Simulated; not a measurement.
**GdBi: response to a displaced atom**

GdBi is deformed so: atom 1 (Gd) moved by (0.035, 0.035, 0.000) Å. What stress and forces result, by LAPW, PAW and all-electron datasets made for the crystal?

Method: DFT r²SCAN, scalar-relativistic.

Symmetry: Fm-3m, No. 225, cubic system. The conventional cell has a = 6.388 Å, b = 6.388 Å, c = 6.388 Å, α = 90.00°, β = 90.00°, γ = 90.00°. Gd (site symmetry m-3m) has 6 Bi at 3.19 Å as nearest neighbours. Bi (site symmetry m-3m) is surrounded by 6 Gd at 3.19 Å.

As a file:

```
Gd Bi
1.0
     0.00000    3.19415    3.19415
     3.19415    0.00000    3.19415
     3.19415    3.19415    0.00000
Gd Bi
1 1
Cartesian
  0.0000 0.0000 0.0000
  3.1941 3.1941 3.1941
```

Atoms are numbered in the order of the input: Gd1, Bi2.

Space group Fm-3m before, Imm2 after.

```
                                 quantity                                              value
                                 pressure  LAPW -0.16, PAW -0.16, crystal datasets -0.15 GPa
largest shear or deviatoric stress (LAPW)                                           0.05 GPa
              force on Gd1 along the move                                        -0.208 eV/Å
```

The force on Gd1 points against the move, a stiffness of 4.15 eV/Å² with all periodic images moving together. PAW: stress within 0.01 GPa of LAPW, forces within 1 meV/Å. Crystal datasets: stress within 0.01 GPa of LAPW, forces within 1 meV/Å. With f states near the Fermi level and no U, expect the real compound to differ. The magnetic state is the one reached from the start moments in this cell; it needn't be the ground state. Spin-orbit coupling is left out; with elements this heavy it shifts bands and gaps by tenths of an eV or more. With one magnetic atom in the cell only ferromagnetic order fits; the real order can differ.

Q: Write an input and a launch command for the first run that leads to these results.

A: The one that was run. It is one of several that fit.

Input file input.yaml:

```yaml
crystal:
  lattice:
    - [0.0, 3.1941487437, 3.1941487437]
    - [3.1941487437, 0.0, 3.1941487437]
    - [3.1941487437, 3.1941487437, 0.0]
  atoms:
    - { symbol: Gd, position: [0.0, 0.0, 0.0110686768], spin: 7.0 }
    - { symbol: Bi, position: [0.5, 0.5, 0.5] }
magnetization:
  spin_polarized: true
kpoints:
  mp_grid: { grid: [11, 11, 11] }
scf:
  occupations: { method: fermi_dirac, width: 0.08 }
hamiltonian:
  xc: r2scan
  pseudopotentials: { kind: all_electron, lapw: { basis_error: 0.00025 } }
output:
  forces: true
  stress: true
  eigenvalues: true
```

Run with:

```sh
$ dft run input.yaml --threads 1 --pin off --max-ram 3072MiB --backend cpu --events-out ev --progress --plain --runs-dir out
```

Cost: 3 timed runs behind this (inputs of 2 atoms) took 93 s to 7.8 min of wall time each, on one thread (processor not recorded). The program was a development build.
